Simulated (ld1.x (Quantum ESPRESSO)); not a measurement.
# Pseudopotential generation for actinium: PAW, PBE

Aim: build the potential from the settings below, then test how well it stands in for the atom: other configurations, scattering, ghost states and the plane-wave cutoff that it needs.

The numbers are computed with ld1.x (Quantum ESPRESSO) 7.5 (PBE, scalar-relativistic, spin-unpolarised reference atom).

## 1. The design

Typed settings, in words:

| Quantity | Value |
| --- | --- |
| element | actinium (Ac, Z = 89) |
| type | PAW |
| frozen core | [Xe] 4f14 5d10 |
| valence charge | 11 |
| reference configuration | 5f0 6s2 6p6 6d1 7s1.75 7p0.25 |
| partial waves | 6s (bound): rcut 2.55, rcutus 2.95 bohr; 7s (bound): rcut 2.55, rcutus 2.95 bohr; 6p (bound): rcut 3.05, rcutus 3.45 bohr; 7p (bound): rcut 3.05, rcutus 3.45 bohr; 6d (bound): rcut 3.70, rcutus 4.40 bohr; 6d channel at 3.65 Ry: rcut 3.70, rcutus 4.40 bohr; 5f (bound, empty): rcut 1.85, rcutus 2.45 bohr; 5f channel at 1.6 Ry: rcut 1.85, rcutus 2.45 bohr |
| local potential | all-electron potential smoothed inside 2.90 bohr (lloc = -1) |
| core correction | Bessel-smoothed model core inside 1.35 bohr |
| augmentation charge | BESSEL, radius 1.95 bohr |

The nodes and maxima of the atom's own shells, from an earlier all-electron run, set the scale for the radii.

All-electron outer shells of the reference configuration (PBE, scalar-relativistic, ld1.x):

```json
{"shell": "5p", "level (eV)": "-175.48", "outermost node (bohr)": "0.43", "outermost maximum (bohr)": "0.75"}
{"shell": "5d", "level (eV)": "-80.47", "outermost node (bohr)": "0.45", "outermost maximum (bohr)": "0.86"}
{"shell": "6s", "level (eV)": "-40.93", "outermost node (bohr)": "0.84", "outermost maximum (bohr)": "1.45"}
{"shell": "6p", "level (eV)": "-20.45", "outermost node (bohr)": "0.95", "outermost maximum (bohr)": "1.75"}
{"shell": "7s", "level (eV)": "-4.15", "outermost node (bohr)": "1.90", "outermost maximum (bohr)": "3.76"}
{"shell": "6d", "level (eV)": "-2.50", "outermost node (bohr)": "1.17", "outermost maximum (bohr)": "2.65"}
{"shell": "7p", "level (eV)": "-1.35", "outermost node (bohr)": "2.40", "outermost maximum (bohr)": "5.20"}
{"shell": "5f", "level (eV)": "-0.28", "outermost node (bohr)": "0.47", "outermost maximum (bohr)": "1.27"}
```

## 2. Generation

Input file Ac.in:

```
 &input
   title='Ac', zed=89., rel=1, dft='PBE', iswitch=3,
   config='[Rn] 5f0 6d1 7s1.75 7p0.25',
   nld=4, rlderiv=4.75, eminld=-5.0, emaxld=5.0, deld=0.02
 /
 &inputp
   pseudotype=3, lpaw=.true., tm=.true., lloc=-1, rcloc=2.90,
   nlcc=.true., new_core_ps=.true., rcore=1.35,
   which_augfun='BESSEL', rmatch_augfun=1.95,
   file_pseudopw='Ac.UPF', file_wfcaegen='ae.wfc', file_wfcncgen='nc.wfc', file_beta='beta', file_chi='chi', file_wfcusgen='us.wfc'
 /
8
6S  1  0   2.00   0.00  2.55  2.95  0.0
7S  2  0   1.75   0.00  2.55  2.95  0.0
6P  2  1   6.00   0.00  3.05  3.45  0.0
7P  3  1   0.25   0.00  3.05  3.45  0.0
6D  3  2   1.00   0.00  3.70  4.40  0.0
6D  3  2   0.00   3.65  3.70  4.40  0.0
5F  4  3   0.00   0.00  1.85  2.45  0.0
5F  4  3   0.00   1.60  1.85  2.45  0.0
 &test
   configts(1)='5f0 6s2 6p6 6d1 7s1.75 7p0.25'
 /
```

On the command line:

```bash
$ ld1.x < Ac.in > Ac.out
```

The output, Ac.out (without the banner and most projector matrices):

```text
     Program LD1 v.7.5
     --------------------------- All-electron run ----------------------------

     Ac
     scalar relativistic calculation

     atomic number is 89.00
     dft =PBE   lsd =0 sic =0 latt =0  beta=0.20 tr2=1.0E-14
     Exchange-correlation= PBE
                           (   1   4   3   4   0   0   0)
     mesh =1289 r(mesh) = 100.62127 a.u. xmin = -7.00 dx = 0.01250
     1 Ry =  13.60569312 eV, c = 137.03599908

     n l     nl                  e(Ry)          e(Ha)          e(eV)
     1 0     1S 1( 2.00)     -7873.5426     -3936.7713   -107125.0050
     2 0     2S 1( 2.00)     -1453.5184      -726.7592    -19776.1251
     2 1     2P 1( 6.00)     -1219.9514      -609.9757    -16598.2838
     3 0     3S 1( 2.00)      -362.4793      -181.2396     -4931.7815
     3 1     3P 1( 6.00)      -297.1022      -148.5511     -4042.2820
     4 0     4S 1( 2.00)       -90.0878       -45.0439     -1225.7073
     4 1     4P 1( 6.00)       -68.7157       -34.3578      -934.9243
     3 2     3D 1(10.00)      -237.6474      -118.8237     -3233.3580
     5 0     5S 1( 2.00)       -19.3395        -9.6697      -263.1273
     5 1     5P 1( 6.00)       -12.8972        -6.4486      -175.4756
     4 2     4D 1(10.00)       -46.2740       -23.1370      -629.5902
     6 0     6S 1( 2.00)        -3.0081        -1.5041       -40.9278
     5 2     5D 1(10.00)        -5.9144        -2.9572       -80.4702
     4 3     4F 1(14.00)       -22.1309       -11.0654      -301.1057
     6 1     6P 1( 6.00)        -1.5033        -0.7517       -20.4538
     5 3     5F 1( 0.00)        -0.0206        -0.0103        -0.2798
     6 2     6D 1( 1.00)        -0.1838        -0.0919        -2.5001
     7 0     7S 1( 1.75)        -0.3047        -0.1523        -4.1450
     7 1     7P 1( 0.25)        -0.0989        -0.0494        -1.3454

     final scf error:  5.5E-15 reached in  30 iterations

     Etot =  -51407.711157 Ry,  -25703.855579 Ha, -699437.542160 eV

     Ekin =   59735.356133 Ry,   29867.678066 Ha,  812740.924136 eV
     Encl = -129522.343313 Ry,  -64761.171657 Ha,-1762241.255691 eV
     Eh   =   19268.844124 Ry,    9634.422062 Ha,  262165.979987 eV
     Exc  =    -889.568101 Ry,    -444.784050 Ha,  -12103.190592 eV

     normalization and overlap integrals

     s(1S/1S) =  1.000000  <r> =   0.0143  <r2> =    0.0003  r(max) =   0.0086
     s(2S/2S) =  1.000000  <r> =   0.0602  <r2> =    0.0043  r(max) =   0.0510
     s(2P/2P) =  1.000000  <r> =   0.0556  <r2> =    0.0038  r(max) =   0.0428
     s(3S/3S) =  1.000000  <r> =   0.1552  <r2> =    0.0276  r(max) =   0.1439
     s(3P/3P) =  1.000000  <r> =   0.1588  <r2> =    0.0293  r(max) =   0.1457
     s(4S/4S) =  1.000000  <r> =   0.3376  <r2> =    0.1286  r(max) =   0.3203
     s(4P/4P) =  1.000000  <r> =   0.3625  <r2> =    0.1492  r(max) =   0.3409
     s(3D/3D) =  1.000000  <r> =   0.1442  <r2> =    0.0243  r(max) =   0.1193
     s(5S/5S) =  1.000000  <r> =   0.7140  <r2> =    0.5696  r(max) =   0.6780
     s(5P/5P) =  1.000000  <r> =   0.8047  <r2> =    0.7266  r(max) =   0.7493
     s(4D/4D) =  1.000000  <r> =   0.3773  <r2> =    0.1639  r(max) =   0.3452
     s(6S/6S) =  1.000000  <r> =   1.5993  <r2> =    2.8569  r(max) =   1.4533
     s(5D/5D) =  1.000000  <r> =   0.9607  <r2> =    1.0494  r(max) =   0.8597
     s(4F/4F) =  1.000000  <r> =   0.3787  <r2> =    0.1688  r(max) =   0.3009
     s(6P/6P) =  1.000000  <r> =   1.9740  <r2> =    4.3872  r(max) =   1.7531
     s(5F/5F) =  1.000003  <r> =   2.1748  <r2> =    7.0074  r(max) =   1.2666
     s(6D/6D) =  1.000000  <r> =   3.5147  <r2> =   14.7311  r(max) =   2.6482
     s(7S/7S) =  1.000000  <r> =   4.3163  <r2> =   21.0173  r(max) =   3.7579
     s(7P/7P) =  1.000000  <r> =   6.2895  <r2> =   45.2691  r(max) =   5.2011

     ------------------------ End of All-electron run ------------------------

     --------------------- Generating PAW atomic setup --------------------

      Generating local potential from pseudized AE potential:
      Matching radius rcloc =   2.9000

      Local pseudo, rcloc= 2.890 Estimated cut-off energy=     3.00 Ry

      Computing core charge for nlcc:

       r > 1.37 : true rho core
      Core charge pseudized with two Bessel functions
      Integrated core pseudo-charge :  21.92
      Wfc-us  6S rcutus= 2.963  Estimated cut-off energy=     6.61 Ry
      Wfc-us  7S rcutus= 2.963  Estimated cut-off energy=    13.41 Ry
      Wfc-us  6P rcutus= 3.443  Estimated cut-off energy=     7.40 Ry
      Wfc-us  7P rcutus= 3.443  Estimated cut-off energy=    13.81 Ry
      Wfc-us  6D rcutus= 4.421  Estimated cut-off energy=     5.97 Ry
      Wfc-us  6D rcutus= 4.421  Estimated cut-off energy=    10.82 Ry
      Wfc-us  5F rcutus= 2.426  Estimated cut-off energy=    26.74 Ry
      Wfc-us  5F rcutus= 2.426  Estimated cut-off energy=    46.55 Ry

     Required augmentation: BESSEL   radius:    1.950000
     Suggested rho cutoff for augmentation:  40.17 Ry

     Estimated PAW energy = -937.401915 Ryd

     The PAW screened D coefficients
     1.59916     2.38957     0.00000     0.00000     0.00000     0.00000
     0.00000     0.00000
     2.38957     1.72295     0.00000     0.00000     0.00000     0.00000
     0.00000     0.00000
     0.00000     0.00000    -0.29421     0.65321     0.00000     0.00000
     0.00000     0.00000
     0.00000     0.00000     0.65321     0.43701     0.00000     0.00000
     0.00000     0.00000
     0.00000     0.00000     0.00000     0.00000    -0.02951     0.07378
     0.00000     0.00000
     0.00000     0.00000     0.00000     0.00000     0.07378     0.43312
     0.00000     0.00000
     0.00000     0.00000     0.00000     0.00000     0.00000     0.00000
    -0.80931    -1.07572
     0.00000     0.00000     0.00000     0.00000     0.00000     0.00000
    -1.07572    -5.01695

     The PAW descreened D coefficients (US)
     0.85561    -0.34859     0.00000     0.00000     0.00000     0.00000
     0.00000     0.00000
    -0.34859    -0.94589     0.00000     0.00000     0.00000     0.00000
     0.00000     0.00000
     0.00000     0.00000     1.84021    -0.76915     0.00000     0.00000
     0.00000     0.00000
     0.00000     0.00000    -0.76915    -1.36534     0.00000     0.00000
     0.00000     0.00000
     0.00000     0.00000     0.00000     0.00000     1.51552     0.68930
     0.00000     0.00000
     0.00000     0.00000     0.00000     0.00000     0.68930     1.10585
     0.00000     0.00000
     0.00000     0.00000     0.00000     0.00000     0.00000     0.00000
     1.72085    -0.71049
     0.00000     0.00000     0.00000     0.00000     0.00000     0.00000
    -0.71049    -7.11811

     ------------------- End of pseudopotential generation -------------------

     [... the all-electron block is printed once more ...]


     Computing logarithmic derivative in   4.73572
     Computing logarithmic derivative in   4.73572
     Computing the partial wave expansion
     R is outside the sphere for l=    0 j= 0.00
     R is outside the sphere for l=    0 j= 0.00
     R is outside the sphere for l=    1 j= 0.00
     R is outside the sphere for l=    1 j= 0.00
     R is outside the sphere for l=    2 j= 0.00
     R is outside the sphere for l=    2 j= 0.00
     R is outside the sphere for l=    3 j= 0.00
     R is outside the sphere for l=    3 j= 0.00

     ---------------------- Testing the pseudopotential ----------------------

     Ac
     scalar relativistic calculation

     atomic number is 89.00   valence charge is 11.00
     dft = SLA  PW   PBX  PBC   lsd =0 sic =0 latt =0  beta=0.20 tr2=1.0E-14
     mesh =1289 r(mesh) = 100.62127 xmin = -7.00 dx = 0.01250

     n l     nl             e AE (Ry)        e PS (Ry)    De AE-PS (Ry)
     4 3     5F   1( 0.00)       -0.02056       -0.02054       -0.00003
     1 0     6S   1( 2.00)       -3.00814       -3.00811       -0.00003
     2 1     6P   1( 6.00)       -1.50332       -1.50330       -0.00002
     3 2     6D   1( 1.00)       -0.18376       -0.18375       -0.00001
     2 0     7S   1( 1.75)       -0.30465       -0.30465       -0.00001
     3 1     7P   1( 0.25)       -0.09889       -0.09889       -0.00000

     eps = 5.9E-15  iter =  7

     Etot =  -51407.711157 Ry,  -25703.855579 Ha, -699437.542160 eV
     Etotps =  -937.401912 Ry,    -468.700956 Ha,  -12754.002752 eV

     Ekin =     121.966977 Ry,      60.983489 Ha,    1659.445266 eV
     Encl =    -215.480351 Ry,    -107.740175 Ha,   -2931.759526 eV
     Ehrt =      45.679671 Ry,      22.839836 Ha,     621.503587 eV
     Ecxc =    -889.568210 Ry,    -444.784105 Ha,  -12103.192077 eV
     (Ecc =     -51.159913 Ry,     -25.579956 Ha,    -696.066072 eV)

     ---------------------- End of pseudopotential test ----------------------
```

Run time: 3.3 s. Hardware: 1 thread of Neoverse-V2, shared host. (Generation and the later configuration tests together.)

Partial waves on a coarse radial grid (AE all-electron, PS pseudo):

| r (bohr) | 7s AE | 7s PS | 6d AE | 6d PS |
| --- | --- | --- | --- | --- |
| 0.220 | 0.0925 | 0.2938 | 0.1134 | 0.0008 |
| 0.440 | -0.0922 | 0.5393 | -0.0008 | 0.0064 |
| 0.660 | -0.1417 | 0.6987 | -0.2372 | 0.0209 |
| 0.880 | 0.0700 | 0.7525 | -0.2189 | 0.0471 |
| 1.100 | 0.2356 | 0.7022 | -0.0601 | 0.0861 |
| 1.320 | 0.2714 | 0.5682 | 0.1256 | 0.1369 |
| 1.540 | 0.2060 | 0.3827 | 0.2871 | 0.1972 |
| 1.760 | 0.0866 | 0.1805 | 0.4093 | 0.2630 |
| 1.980 | -0.0501 | -0.0095 | 0.4926 | 0.3293 |
| 2.200 | -0.1809 | -0.1694 | 0.5430 | 0.3912 |
| 2.420 | -0.2941 | -0.2937 | 0.5683 | 0.4441 |
| 2.640 | -0.3854 | -0.3863 | 0.5752 | 0.4845 |
| 2.860 | -0.4547 | -0.4547 | 0.5694 | 0.5106 |
| 3.080 | -0.5037 | -0.5037 | 0.5550 | 0.5219 |
| 3.300 | -0.5354 | -0.5354 | 0.5351 | 0.5198 |
| 3.520 | -0.5525 | -0.5525 | 0.5119 | 0.5066 |
| 3.740 | -0.5578 | -0.5578 | 0.4866 | 0.4858 |
| 3.960 | -0.5535 | -0.5535 | 0.4602 | 0.4604 |
| 4.180 | -0.5415 | -0.5415 | 0.4333 | 0.4334 |
| 4.400 | -0.5237 | -0.5237 | 0.4064 | 0.4064 |
| 4.620 | -0.5016 | -0.5016 | 0.3798 | 0.3798 |
| 4.840 | -0.4764 | -0.4764 | 0.3539 | 0.3539 |
| 5.060 | -0.4492 | -0.4492 | 0.3288 | 0.3288 |
| 5.280 | -0.4208 | -0.4208 | 0.3047 | 0.3047 |
| 5.500 | -0.3922 | -0.3922 | 0.2818 | 0.2818 |
| 5.720 | -0.3637 | -0.3637 | 0.2600 | 0.2600 |

(Continued in part 2 of 2.)
